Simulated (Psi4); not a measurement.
# A workflow on InH3 (SMILES [InH3]), part 2 of 2

Psi4 1.11.

## (5) The doublet anion: the energy at UPBE0/def2-SVPD (density fitting, core potential) (run 4)

job.py reads:

```python
import psi4

psi4.set_memory('1600 MB')
psi4.set_num_threads(1)
psi4.core.set_output_file('run.log', False)

geom = psi4.geometry("""
-1 2
In     0.02642215    -0.02851597    -0.00976610
H      0.78829736     2.87613293     1.28652177
H     -2.07857402    -0.20348949    -2.50712044
H      1.35151701    -2.76030027     1.20654100
units au
symmetry c1
""")

psi4.set_options({
    'basis': 'def2-SVPD',
    'reference': 'uks',
})

energy_value, wavefunction = psi4.energy("PBE0", molecule=geom, return_wfn=True)
print(f'PBE0 energy: {energy_value:.10f} Eh')
```

The run is started by

```sh
$ python job.py
```

run.log (excerpt; [...] marks lines left out):

```text
[...]
    !!!  WARNING: ECP capability is in beta. Please check occupations closely.  !!!
[...]
  Running in c1 symmetry.
[...]
  Nuclear repulsion =   19.790976714843314
[...]
  Multiplicity = 2
[...]
  Nalpha       = 13
  Nbeta        = 12
[...]
    Number of basis functions: 56
[...]
   @DF-UKS iter   1:  -191.68884883506865   -7.26549e-01   8.54607e-03 DIIS/ADIIS
[...]
   @DF-UKS iter   7:  -191.88566297163536   -3.80944e-08   8.12749e-07 DIIS
[...]
   @S^2 Observed:                7.543315667E-01
[...]
  @DF-UKS Final Energy:  -191.88566297163536
   => Energetics <=
    Nuclear Repulsion Energy =             19.7909767148433140
    One-Electron Energy =                -381.1678073000774702
    Two-Electron Energy =                 183.1832508132798125
    DFT Exchange-Correlation Energy =     -13.6920831996810470
    Empirical Dispersion Energy =           0.0000000000000000
    VV10 Nonlocal Energy =                  0.0000000000000000
    Total Energy =                       -191.8856629716353552
[...]
```

Standard output:

```text
PBE0 energy: -191.8856629716 Eh
```

It took 7.8 s on 1 thread of Intel Xeon Platinum 8259CL at 2.50GHz (Skylake/Cascade Lake), shared host; peak memory 0.34 GiB.

## (6) The doublet anion: a geometry optimisation at UPBE0/def2-SVPD (density fitting, core potential) (run 5)

h3in.dat reads:

```
memory 1600 mb

molecule {
  -1 2
  In     0.013982    -0.015090    -0.005168
  H      0.417149     1.521984     0.680798
  H     -1.099934    -0.107682    -1.326711
  H      0.715192    -1.460688     0.638474
  symmetry c1
}

set globals {
  basis        def2-SVPD
  reference    uks
  geom_maxiter 50
}

energy_value, wavefunction = optimize("pbe0", return_wfn=True)
```

The run is started by

```sh
$ psi4 -n 1 h3in.dat h3in.out
```

h3in.out:

```text
Psi4 1.11 release

gradient() will perform analytic gradient computation.

   => Loading Basis Set <=

    Name: DEF2-SVPD
    Role: ORBITAL
    Keyword: BASIS

    !!!  WARNING: ECP capability is in beta. Please check occupations closely.  !!!

         ---------------------------------------------------------
                                   SCF
                              UKS Reference
                        1 Threads,   1525 MiB Core
         ---------------------------------------------------------

  ==> Geometry <==

    Molecular point group: c1
    Full point group: C1

    Geometry (in Angstrom), charge = -1, multiplicity = 2:

       Center              X                  Y                   Z               Mass
    ------------   -----------------  -----------------  -----------------  -----------------
         IN           0.000081521739     0.000009537505    -0.000068924712   114.903878776000
         H            0.403248521739     1.537083537505     0.685897075288     1.007825032230
         H           -1.113834478261    -0.092582462495    -1.321611924712     1.007825032230
         H            0.701291521739    -1.445588462495     0.643573075288     1.007825032230

  Running in c1 symmetry.

  Rotational constants: A =      3.72242  B =      3.72218  C =      1.86117 [cm^-1]
  Rotational constants: A = 111595.22999  B = 111588.11467  C =  55796.47038 [MHz]
  Nuclear repulsion =   19.790976725093557

  Charge       = -1
  Multiplicity = 2
  Electrons    = 25
  Nalpha       = 13
  Nbeta        = 12

  ==> Algorithm <==

  SCF Algorithm Type is DF.
  DIIS enabled.
  MOM disabled.
  Fractional occupation disabled.
  Guess Type is SAD.
  Energy threshold   = 1.00e-08
  Density threshold  = 1.00e-08
  Integral threshold = 1.00e-12

  ==> Primary Basis <==

  Basis Set: DEF2-SVPD
    Blend: DEF2-SVPD
    Number of shells: 24
    Number of basis functions: 56
    Number of Cartesian functions: 59
    Spherical Harmonics?: true
    Max angular momentum: 2

  Core potential: DEF2-SVPD
    Number of shells: 4
    Number of ECP primitives: 18
    Number of ECP core electrons: 28
    Max angular momentum: 3

  ==> DFT Potential <==

   => LibXC <=

    Version 7.1.2

   => Composite Functional: PBE0 <=

    PBE0 Hyb-GGA Exchange-Correlation Functional

    Deriv               =              1
    GGA                 =           TRUE
    Meta                =          FALSE

    Exchange Hybrid     =           TRUE
    MP2 Hybrid          =          FALSE

   => Exchange Functionals <=

    0.7500   Perdew, Burke & Ernzerhof

   => Exact (HF) Exchange <=

    0.2500               HF

   => Correlation Functionals <=

    1.0000   Perdew, Burke & Ernzerhof

   => LibXC Density Thresholds  <==

    XC_HYB_GGA_XC_PBEH:  1.00E-15

   => Molecular Quadrature <=

    Radial Scheme          =       TREUTLER
    Pruning Scheme         =           NONE
    Nuclear Scheme         =       TREUTLER

    Blocking Scheme        =         OCTREE
    BS radius alpha        =              1
    Pruning alpha          =              1
    Radial Points          =             75
    Spherical Points       =            302
    Total Points           =          88201
    Total Blocks           =            706
    Max Points             =            256
    Max Functions          =             56
    Weights Tolerance      =       1.00E-15

   => Loading Basis Set <=

    Name: (DEF2-SVPD AUX)
    Role: JKFIT
    Keyword: DF_BASIS_SCF

  ==> Integral Setup <==

  DFHelper Memory: AOs need 0.008 GiB; user supplied 0.979 GiB.
  SCF_SUBTYPE=INCORE selected. In-core MEM_DF algorithm will be used.
  Using in-core AOs.

  ==> MemDFJK: Density-Fitted J/K Matrices <==

    J tasked:                   Yes
    K tasked:                   Yes
    wK tasked:                   No
    Memory [MiB]:              1002
    Algorithm:                 Core
    Schwarz Cutoff:           1E-12
    Mask sparsity (%):       0.0000
    Fitting Condition:        1E-10

   => Auxiliary Basis Set <=

  Basis Set: (DEF2-SVPD AUX)
    Blend: DEF2-UNIVERSAL-JKFIT
    Number of shells: 64
    Number of basis functions: 272
    Number of Cartesian functions: 369
    Spherical Harmonics?: true
    Max angular momentum: 5

  Cached 100.0% of DFT collocation blocks in 0.139 [GiB].

  Minimum eigenvalue in the overlap matrix is 4.6594007722E-03.
  Reciprocal condition number of the overlap matrix is 9.1669725079E-04.
    Using symmetric orthogonalization.

  ==> Pre-Iterations <==

  SCF Guess: Superposition of Atomic Densities via on-the-fly atomic UHF (no occupation information).

   -------------------------
    Irrep   Nso     Nmo
   -------------------------
     A         56      56
   -------------------------
    Total      56      56
   -------------------------

  ==> Iterations <==

                           Total Energy        Delta E     RMS |[F,P]|

[... 1 line left out ...]
   @DF-UKS iter   1:  -191.68888119808236   -7.26686e-01   8.54532e-03 ADIIS/DIIS
[... 6 lines left out ...]
   @DF-UKS iter   8:  -191.88566297458755   -3.03197e-09   3.00649e-07 DIIS
[... 14 lines left out ...]
   @S   Expected:                5.000000000E-01
[... 51 lines left out ...]
    DFT Exchange-Correlation Energy =     -13.6920869780568051
[... 107 lines left out ...]
    Weights Tolerance      =       1.00E-15
[... 174 lines left out ...]
                           Total Energy        Delta E     RMS |[F,P]|
[... 7 lines left out ...]
   @DF-UKS iter   6:  -191.88597796930401   -9.72275e-09   6.01542e-07 DIIS
[... 14 lines left out ...]
   @S^2 Observed:                7.544485615E-01
[... 16 lines left out ...]
    Two-Electron Energy =                 182.9059281452106802
[... 29 lines left out ...]
 Dipole Z            :         -0.0715051            0.1096819            0.0381768
[... 183 lines left out ...]
                           Total Energy        Delta E     RMS |[F,P]|
[... 7 lines left out ...]
   @DF-UKS iter   6:  -191.89004599240292   -4.24030e-07   3.03755e-06 DIIS
[... 14 lines left out ...]
   @S^2 Expected:                7.500000000E-01
[... 16 lines left out ...]
    One-Electron Energy =                -379.8728249443682330
[... 29 lines left out ...]
 Dipole Y            :          0.1020224           -0.1197787           -0.0177563
[... 164 lines left out ...]
    Weights Tolerance      =       1.00E-15
[... 26 lines left out ...]
   @DF-UKS iter   5:  -191.89317691661498   -1.09883e-06   3.70266e-06 DIIS
[... 14 lines left out ...]
   @Spin Contamination Metric:   1.560435433E-03
[... 16 lines left out ...]
    Nuclear Repulsion Energy =             18.9925346180288521
[... 29 lines left out ...]
 Dipole X            :          2.5423056           -2.2945128            0.2477929
[... 98 lines left out ...]
	  Convergence Criteria     1.00e-06 *    3.00e-04 *             o    1.20e-03 *             o
[... 92 lines left out ...]
   @DF-UKS iter   4:  -191.89213825344180   -7.61410e-06   1.15619e-05 DIIS
[... 14 lines left out ...]
   @Spin Contamination Metric:   1.953228694E-03
[... 16 lines left out ...]
    Nuclear Repulsion Energy =             19.2264261098925182
[... 29 lines left out ...]
 Dipole X            :          1.2719387           -1.3792584           -0.1073197
[... 98 lines left out ...]
	  Convergence Criteria     1.00e-06 *    3.00e-04 *             o    1.20e-03 *             o
[... 92 lines left out ...]
   @DF-UKS iter   4:  -191.89337459787140   -5.77168e-07   3.02161e-06 DIIS
[... 14 lines left out ...]
   @Spin Contamination Metric:   1.696174869E-03
[... 16 lines left out ...]
    Nuclear Repulsion Energy =             19.2336472438299673
[... 29 lines left out ...]
 Dipole X            :          1.6678341           -1.6836974           -0.0158633
[... 98 lines left out ...]
	  Convergence Criteria     1.00e-06 *    3.00e-04 *             o    1.20e-03 *             o
[... 92 lines left out ...]
   @DF-UKS iter   4:  -191.89362160270915   -9.41424e-07   4.75488e-06 DIIS
[... 14 lines left out ...]
   @Spin Contamination Metric:   1.565276419E-03
[... 16 lines left out ...]
    Nuclear Repulsion Energy =             19.1426665036351551
[... 29 lines left out ...]
 Dipole X            :          2.2834351           -2.1222456            0.1611894
[... 98 lines left out ...]
	  Convergence Criteria     1.00e-06 *    3.00e-04 *             o    1.20e-03 *             o
[... 92 lines left out ...]
   @DF-UKS iter   4:  -191.89374107214763   -2.08632e-07   1.97270e-06 DIIS
[... 14 lines left out ...]
   @S^2 Expected:                7.500000000E-01
[... 16 lines left out ...]
    One-Electron Energy =                -380.0012080976837296
[... 29 lines left out ...]
 Dipole Y            :          0.2162890           -0.2096244            0.0066646
[... 164 lines left out ...]
    Weights Tolerance      =       1.00E-15
[... 26 lines left out ...]
   @DF-UKS iter   5:  -191.89378700170434   -7.38206e-09   3.14745e-07 DIIS
[... 14 lines left out ...]
   @S^2 Observed:                7.515823328E-01
[... 16 lines left out ...]
    Two-Electron Energy =                 182.6402614600944219
[... 29 lines left out ...]
 Dipole Z            :         -1.7387506            1.6574741           -0.0812765
[... 183 lines left out ...]
                           Total Energy        Delta E     RMS |[F,P]|
[... 7 lines left out ...]
   @DF-UKS iter   6:  -191.89378736545166   -1.46656e-11   1.40000e-08 DIIS
[... 14 lines left out ...]
   @S   Observed:                5.000000000E-01
[... 28 lines left out ...]
    Beta Virtual:

      13A      0.120013    14A      0.150069    15A      0.200723
      16A      0.200726    17A      0.212766    18A      0.219939
      19A      0.219940    20A      0.254574    21A      0.254576
[... 11 lines of this table left out ...]
      55A     17.545778    56A     61.397291

    Final Occupation by Irrep:
              A
    DOCC [    12 ]
    SOCC [     1 ]
    NA   [    13 ]
    NB   [    12 ]

  @DF-UKS Final Energy:  -191.89378736545314

   => Energetics <=

    Nuclear Repulsion Energy =             19.1144612727728997
    One-Electron Energy =                -379.9535910480641974
    Two-Electron Energy =                 182.6377343054773803
    DFT Exchange-Correlation Energy =     -13.6923918956391812
    Empirical Dispersion Energy =           0.0000000000000000
    VV10 Nonlocal Energy =                  0.0000000000000000
    Total Energy =                       -191.8937873654531359

  UHF NO Occupations:
  HONO-2 :   11  A 1.9998608
  HONO-1 :   12  A 1.9995477
  HONO-0 :   13  A 1.0000000
  LUNO+0 :   14  A 0.0004523
  LUNO+1 :   15  A 0.0001392
  LUNO+2 :   16  A 0.0001392
  LUNO+3 :   17  A 0.0000244

Computation Completed

Properties will be evaluated at   0.000000,   0.000000,   0.000000 [a0]

Properties computed using the SCF density matrix

 Multipole Moments:

 ------------------------------------------------------------------------------------
     Multipole            Electronic (a.u.)      Nuclear  (a.u.)        Total (a.u.)
 ------------------------------------------------------------------------------------

 L = 1.  Multiply by 2.5417464519 to convert [e a0] to [Debye]
 Dipole X            :          2.0737546           -1.9718666            0.1018880
 Dipole Y            :          0.2319093           -0.2205913            0.0113180
 Dipole Z            :         -1.7556494            1.6693800           -0.0862693
 Magnitude           :                                                    0.1339838

 ------------------------------------------------------------------------------------

	total time  =          4 seconds =       0.07 minutes

         ------------------------------------------------------------
                                   SCF GRAD
         ------------------------------------------------------------

  ==> Geometry <==

    Molecular point group: c1
    Full point group: C1

    Geometry (in Angstrom), charge = -1, multiplicity = 2:

       Center              X                  Y                   Z               Mass
    ------------   -----------------  -----------------  -----------------  -----------------
         IN           0.011218658722     0.001255023225    -0.009497703446   114.903878776000
         H           -0.027257623913     1.462385766777     1.032060739117     1.007825032230
         H           -1.517312182182    -0.138258811884    -0.939710145095     1.007825032230
         H            0.265511080032    -1.467214328086     0.990499038083     1.007825032230

  Nuclear repulsion =   19.114461272772900

   => Molecular Quadrature <=

    Radial Scheme          =       TREUTLER
    Pruning Scheme         =           NONE
    Nuclear Scheme         =       TREUTLER

    Blocking Scheme        =         OCTREE
    BS radius alpha        =              1
    Pruning alpha          =              1
    Radial Points          =             75
    Spherical Points       =            302
    Total Points           =          88238
    Total Blocks           =            700
    Max Points             =            256
    Max Functions          =             56
    Weights Tolerance      =       1.00E-15

  -Total Gradient:
     Atom            X                  Y                   Z
    ------   -----------------  -----------------  -----------------
       1        0.000056563343    -0.000000718390    -0.000047175723
       2       -0.000011586800     0.000000865684     0.000018041769
       3       -0.000011955047    -0.000003699517     0.000014770388
       4       -0.000026111265     0.000006607942     0.000014126394

	total time  =          1 seconds =       0.02 minutes

    			-----------------------------------------

    			 OPTKING 3.0: for geometry optimizations

    			        with contributions from

    			-----------------------------------------

	                            ===> Fragment 1 <==

	 Z (Atomic Numbers)          Masses                          Geom
	      49.000000            114.903879         0.02120019  0.00237165 -0.01794806
	       1.000000             1.007825         -0.05150944  2.76350859  1.95031214
	       1.000000             1.007825         -2.86730447 -0.26127129 -1.77579481
	       1.000000             1.007825          0.50174322 -2.77263325  1.87177191

	 - Coordinate -           - BOHR/RAD -       - ANG/DEG -
	 R(1,2)           =         3.391639           1.794778
	 R(1,3)           =         3.391606           1.794761
	 R(1,4)           =         3.391551           1.794731
[... 5 lines of this table left out ...]
	 O(4,1,2,3)       =         0.921448          52.795102

	        --- Internal Coordinate Step in ANG or DEG, aJ/ANG or AJ/DEG ---
	-------------------------------------------------------------------------------
	           Coordinate      Previous         Force          Change          New
	           ----------      --------        ------          ------        ------
	               R(1,2)       1.79478       -0.00010       -0.00017       1.79461
	               R(1,3)       1.79476       -0.00004       -0.00013       1.79463
	               R(1,4)       1.79473        0.00002       -0.00009       1.79464
[... 5 lines of this table left out ...]
	           O(4,1,2,3)      52.79510       -0.00000       -0.10400      52.69110
	-------------------------------------------------------------------------------

	                                 ==> Convergence Check <==

	Measures of convergence in internal coordinates in au.

	Criteria marked as inactive (o), active & met (*), and active & unmet ( ).

	----------------------------------------------------------------------------------------------
	   Step    Total Energy     Delta E     Max Force     RMS Force      Max Disp      RMS Disp
	----------------------------------------------------------------------------------------------
	  Convergence Criteria     1.00e-06 *    3.00e-04 *             o    1.20e-03 *             o
	----------------------------------------------------------------------------------------------
	    10    -191.89378737   -3.63e-07 *    3.16e-05 *    1.80e-05 o    1.82e-03      1.12e-03 o  ~
	----------------------------------------------------------------------------------------------

Next Geometry in Ang
	Fragment 1 (Ang)

	   In   0.0105146034   0.0011717571  -0.0088909322
	    H  -0.0269890736   1.4626450797   1.0319290240
	    H  -1.5172555541  -0.1381931084  -0.9401149220
	    H   0.2658899570  -1.4674560784   0.9904287589

    Final optimized geometry and variables:
    Molecular point group: c1
    Full point group: C1

    Geometry (in Angstrom), charge = -1, multiplicity = 2:

    IN           0.011218658722     0.001255023225    -0.009497703446
    H           -0.027257623913     1.462385766777     1.032060739117
    H           -1.517312182182    -0.138258811884    -0.939710145095
    H            0.265511080032    -1.467214328086     0.990499038083

    Psi4 run time: 0:01:04.56

[set-up sections that repeat, and orbital energies of the middle runs, are left out above]
```

The script printed:

```text
Optimizer: Optimization complete!
```

Wall time 66 s (1 thread of Intel Xeon Platinum 8259CL at 2.50GHz (Skylake/Cascade Lake), shared host); peak memory 0.39 GiB.

The path in brief:

| step | energy from the first frame kept (eV) | largest force (eV/Å) |
| --- | --- | --- |
| 0 | 0.0000 | 0.2198 |
| 1 | -0.0086 | 0.1234 |
| 2 | -0.1193 | 0.5174 |
| 3 | -0.2045 | 0.3577 |
| 4 | -0.1762 | 0.4395 |
| 5 | -0.2098 | 0.2689 |
| 6 | -0.2166 | 0.1152 |
| 7 | -0.2198 | 0.0884 |
| 8 | -0.2211 | 0.0096 |
| 9 | -0.2211 | 0.0038 |

After the run. Bond lengths: In1–H2 1.795 Å, In1–H3 1.795 Å, In1–H4 1.795 Å. Angles: H2–In1–H3 110.2°, H2–In1–H4 110.2°, H3–In1–H4 110.2°.

## (7) What came out

The summary covers parts 1 to 2.

| quantity | value |
| --- | --- |
| run 1, PBE0/def2-SVPD: total energy at the end | -191.87619 Eh |
| run 1, PBE0/def2-SVPD: dipole moment | 0.01 D |
| run 1, PBE0/def2-SVPD: HOMO energy | -8.17 eV |
| run 1, PBE0/def2-SVPD: LUMO energy | -1.90 eV |
| run 1, PBE0/def2-SVPD: HOMO–LUMO gap | 6.26 eV |
| doublet cation, run 2: total energy | -191.48942 Eh |
| doublet cation, run 2: HOMO energy (highest over α and β) | -14.36 eV |
| doublet cation, run 2: LUMO energy (lowest over α and β) | -12.78 eV |
| doublet cation, run 2: ⟨S²⟩ | 0.762 |
| doublet anion, run 4: total energy | -191.88566 Eh |
| doublet anion, run 4: HOMO energy (highest over α and β) | 1.45 eV |
| doublet anion, run 4: LUMO energy (lowest over α and β) | 3.73 eV |
| doublet anion, run 4: ⟨S²⟩ | 0.754 |
| doublet anion, run 5: total energy at the end | -191.89379 Eh |
| doublet anion, run 5: HOMO energy (highest over α and β) | 0.68 eV |
| doublet anion, run 5: LUMO energy (lowest over α and β) | 3.27 eV |
| doublet anion, run 5: ⟨S²⟩ | 0.752 |
| doublet cation, run 3 | no result (stopped) |
| adiabatic electron affinity (to the doublet anion, no zero-point term) | 0.479 eV |

What this shows: The adiabatic electron affinity (to the doublet anion, no zero-point term) is 0.48 eV (46.2 kJ/mol). The optimisation (run 1, PBE0/def2-SVPD) took 3 steps and changed the energy by -0.001 eV. The HOMO (doublet anion, run 4) lies at positive energy, 1.45 eV; only total energies tell whether the electron is bound. The optimisation (doublet anion, run 5) took 10 steps and changed the energy by -0.221 eV. The HOMO (doublet anion, run 5) lies at positive energy, 0.68 eV; only total energies tell whether the electron is bound. 1 of the 5 runs did not end normally.
